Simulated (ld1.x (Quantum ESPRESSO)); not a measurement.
# Pseudopotential generation for Tc: TM, PBEsol

Aim: build the potential from the settings below, then test how well it stands in for the atom: other configurations, scattering, ghost states and the plane-wave cutoff that it needs.

Method: ld1.x (Quantum ESPRESSO) 7.5, PBEsol, scalar-relativistic.

## (1) The design

Typed settings, in words:

```
element                        : technetium (Tc, Z = 43)
type                           : norm-conserving Troullier–Martins (Kleinman–Bylander form)
frozen core                    : [Ar] 3d10
valence charge                 : 15
reference configuration        : 4s2 4p6 4d5 5s2 5p0
partial waves                  : 4p (bound): rc 1.30 bohr; 4d (bound): rc 1.95 bohr; 4s (bound): rc 1.25 bohr
occupied shells without a wave : 5s
local potential                : the s channel
core correction                : not asked for
```

The nodes and maxima of the atom's own shells, from an earlier all-electron run, set the scale for the radii.

All-electron outer shells of the reference configuration (PBEsol, scalar-relativistic, ld1.x):

```json
{"shell": "3p", "level (eV)": "-415.70", "outermost node (bohr)": "0.16", "outermost maximum (bohr)": "0.36"}
{"shell": "3d", "level (eV)": "-249.88", "outermost node (bohr)": "–", "outermost maximum (bohr)": "0.31"}
{"shell": "4s", "level (eV)": "-73.32", "outermost node (bohr)": "0.50", "outermost maximum (bohr)": "0.95"}
{"shell": "4p", "level (eV)": "-45.30", "outermost node (bohr)": "0.51", "outermost maximum (bohr)": "1.03"}
{"shell": "4d", "level (eV)": "-6.67", "outermost node (bohr)": "0.50", "outermost maximum (bohr)": "1.27"}
{"shell": "5s", "level (eV)": "-5.08", "outermost node (bohr)": "1.28", "outermost maximum (bohr)": "2.72"}
{"shell": "5p", "level (eV)": "-1.38", "outermost node (bohr)": "1.45", "outermost maximum (bohr)": "3.63"}
```

## (2) Generating the potential

Tc.in reads:

```
 &input
   title='Tc', zed=43., rel=1, dft='PBESOL', iswitch=3,
   config='[Kr] 4d5 5s2 5p0',
   nld=3, rlderiv=2.15, eminld=-7.0, emaxld=5.0, deld=0.02
 /
 &inputp
   pseudotype=2, tm=.true., lloc=0,
   nlcc=.false.,
   file_pseudopw='Tc.UPF', file_wfcaegen='ae.wfc', file_wfcncgen='nc.wfc', file_beta='beta', file_chi='chi'
 /
3
4P  2  1   6.00   0.00  1.30  1.30  0.0
4D  3  2   5.00   0.00  1.95  1.95  0.0
4S  1  0   2.00   0.00  1.25  1.25  0.0
 &test
   configts(1)='4s2 4p6 4d5 5s2 5p0'
 /
```

The run is started by

```
$ ld1.x < Tc.in > Tc.out
```

The output, Tc.out (without the banner and most projector matrices):

```text
     Program LD1 v.7.5
     --------------------------- All-electron run ----------------------------

     Tc
     scalar relativistic calculation

     atomic number is 43.00
     dft =PBESOL   lsd =0 sic =0 latt =0  beta=0.20 tr2=1.0E-14
     Exchange-correlation= PBESOL
                           (   1   4  10   8   0   0   0)
     mesh =1231 r(mesh) = 100.86670 a.u. xmin = -7.00 dx = 0.01250
     1 Ry =  13.60569312 eV, c = 137.03599908

     n l     nl                  e(Ry)          e(Ha)          e(eV)
     1 0     1S 1( 2.00)     -1532.8867      -766.4433    -20855.9854
     2 0     2S 1( 2.00)      -218.7148      -109.3574     -2975.7670
     2 1     2P 1( 6.00)      -195.7862       -97.8931     -2663.8070
     3 0     3S 1( 2.00)       -38.0781       -19.0391      -518.0796
     3 1     3P 1( 6.00)       -30.5531       -15.2766      -415.6966
     4 0     4S 1( 2.00)        -5.3886        -2.6943       -73.3158
     4 1     4P 1( 6.00)        -3.3295        -1.6647       -45.3001
     3 2     3D 1(10.00)       -18.3662        -9.1831      -249.8845
     4 2     4D 1( 5.00)        -0.4903        -0.2451        -6.6704
     5 0     5S 1( 2.00)        -0.3735        -0.1867        -5.0812
     5 1     5P 1( 0.00)        -0.1013        -0.0506        -1.3779

     final scf error:  9.6E-15 reached in  29 iterations

     Etot =   -8566.688916 Ry,   -4283.344458 Ha, -116555.740469 eV

     Ekin =    8845.121608 Ry,    4422.560804 Ha,  120344.010230 eV
     Encl =  -20650.649964 Ry,  -10325.324982 Ha, -280966.406202 eV
     Eh   =    3490.699331 Ry,    1745.349665 Ha,   47493.383882 eV
     Exc  =    -251.859890 Ry,    -125.929945 Ha,   -3426.728378 eV

     normalization and overlap integrals

     s(1S/1S) =  1.000000  <r> =   0.0343  <r2> =    0.0016  r(max) =   0.0224
     s(2S/2S) =  1.000000  <r> =   0.1497  <r2> =    0.0264  r(max) =   0.1257
     s(2P/2P) =  1.000000  <r> =   0.1304  <r2> =    0.0208  r(max) =   0.1004
     s(3S/3S) =  1.000000  <r> =   0.4157  <r2> =    0.1979  r(max) =   0.3730
     s(3P/3P) =  1.000000  <r> =   0.4166  <r2> =    0.2019  r(max) =   0.3638
     s(4S/4S) =  1.000000  <r> =   1.0573  <r2> =    1.2672  r(max) =   0.9525
     s(4P/4P) =  1.000000  <r> =   1.1723  <r2> =    1.5762  r(max) =   1.0266
     s(3D/3D) =  1.000000  <r> =   0.3991  <r2> =    0.1912  r(max) =   0.3131
     s(4D/4D) =  1.000000  <r> =   1.7251  <r2> =    3.6689  r(max) =   1.2697
     s(5S/5S) =  1.000000  <r> =   3.2806  <r2> =   12.3560  r(max) =   2.7218
     s(5P/5P) =  1.000000  <r> =   4.7108  <r2> =   26.2668  r(max) =   3.6284

     ------------------------ End of All-electron run ------------------------

     --------------------- Generating NC pseudopotential ---------------------

      Generating local pot.: lloc=0, matching radius rcloc =   1.2500

      Wfc   4P  rcut= 1.302  Using Troullier-Martins method

      Wfc   4D  rcut= 1.942  Using Troullier-Martins method

     ------------------- End of pseudopotential generation -------------------

     [... the all-electron block is printed once more ...]


     Computing logarithmic derivative in   2.15992
     Message from routine run_pseudo:
     Warning: convergence not achieved
     Computing logarithmic derivative in   2.15992
     Computing the partial wave expansion
       no projector for channel:   0
     R is outside the sphere for l=    1 j= 0.00
     R is outside the sphere for l=    2 j= 0.00

     ---------------------- Testing the pseudopotential ----------------------

     Tc
     scalar relativistic calculation

     atomic number is 43.00   valence charge is 15.00
     dft =PBESOL   lsd =0 sic =0 latt =0  beta=0.20 tr2=1.0E-14
     mesh =1231 r(mesh) = 100.86670 xmin = -7.00 dx = 0.01250

     n l     nl             e AE (Ry)        e PS (Ry)    De AE-PS (Ry)
     1 0     4S   1( 2.00)       -5.38861       -5.38866        0.00005
     2 1     4P   1( 6.00)       -3.32950       -3.32954        0.00004
     3 2     4D   1( 5.00)       -0.49027       -0.49027        0.00000
     2 0     5S   1( 2.00)       -0.37346       -0.38470        0.01124  !
     3 1     5P   1( 0.00)       -0.10128       -0.10421        0.00293

     eps = 8.9E-13  iter =201

     Etot =   -8566.688916 Ry,   -4283.344458 Ha, -116555.740469 eV
     Etotps =  -160.998341 Ry,     -80.499171 Ha,   -2190.494023 eV

     Ekin =      53.003413 Ry,      26.501706 Ha,     721.148170 eV
     Encl =    -326.472411 Ry,    -163.236205 Ha,   -4441.883433 eV
     Ehrt =     132.235790 Ry,      66.117895 Ha,    1799.159584 eV
     Ecxc =     -16.950423 Ry,      -8.475211 Ha,    -230.622250 eV
     Epseu=      -2.814711 Ry,      -1.407356 Ha,     -38.296094 eV

     ---------------------- End of pseudopotential test ----------------------
```

Run time: 4.8 s. Hardware: 1 thread, shared host. This counts the later configuration tests of the new file too.

Partial waves on a coarse radial grid (AE all-electron, PS pseudo):

| r (bohr) | 4s AE | 4s PS | 4p AE | 4p PS |
| --- | --- | --- | --- | --- |
| 0.098 | 0.3991 | 0.0726 | 0.3189 | 0.0175 |
| 0.195 | -0.1573 | 0.1513 | -0.2463 | 0.0688 |
| 0.292 | -0.6049 | 0.2439 | -0.5533 | 0.1529 |
| 0.390 | -0.4711 | 0.3587 | -0.4204 | 0.2688 |
| 0.488 | -0.0406 | 0.4999 | -0.0685 | 0.4111 |
| 0.585 | 0.4140 | 0.6635 | 0.3103 | 0.5692 |
| 0.682 | 0.7720 | 0.8362 | 0.6271 | 0.7302 |
| 0.780 | 1.0028 | 0.9914 | 0.8541 | 0.8759 |
| 0.878 | 1.1131 | 1.0933 | 0.9885 | 0.9837 |
| 0.975 | 1.1309 | 1.1223 | 1.0456 | 1.0396 |
| 1.072 | 1.0861 | 1.0847 | 1.0456 | 1.0435 |
| 1.170 | 1.0026 | 1.0026 | 1.0056 | 1.0054 |
| 1.268 | 0.8994 | 0.8994 | 0.9405 | 0.9405 |
| 1.365 | 0.7910 | 0.7910 | 0.8622 | 0.8622 |
| 1.463 | 0.6836 | 0.6836 | 0.7775 | 0.7775 |
| 1.560 | 0.5843 | 0.5843 | 0.6934 | 0.6934 |
| 1.658 | 0.4936 | 0.4936 | 0.6118 | 0.6118 |
| 1.755 | 0.4144 | 0.4144 | 0.5364 | 0.5364 |
| 1.852 | 0.3457 | 0.3457 | 0.4674 | 0.4674 |
| 1.950 | 0.2864 | 0.2864 | 0.4047 | 0.4047 |
| 2.047 | 0.2366 | 0.2366 | 0.3495 | 0.3495 |
| 2.145 | 0.1943 | 0.1943 | 0.3003 | 0.3003 |
| 2.242 | 0.1595 | 0.1595 | 0.2578 | 0.2578 |
| 2.340 | 0.1303 | 0.1303 | 0.2204 | 0.2204 |
| 2.438 | 0.1062 | 0.1062 | 0.1880 | 0.1880 |
| 2.535 | 0.0866 | 0.0866 | 0.1604 | 0.1604 |

[end of part 1 of 2]
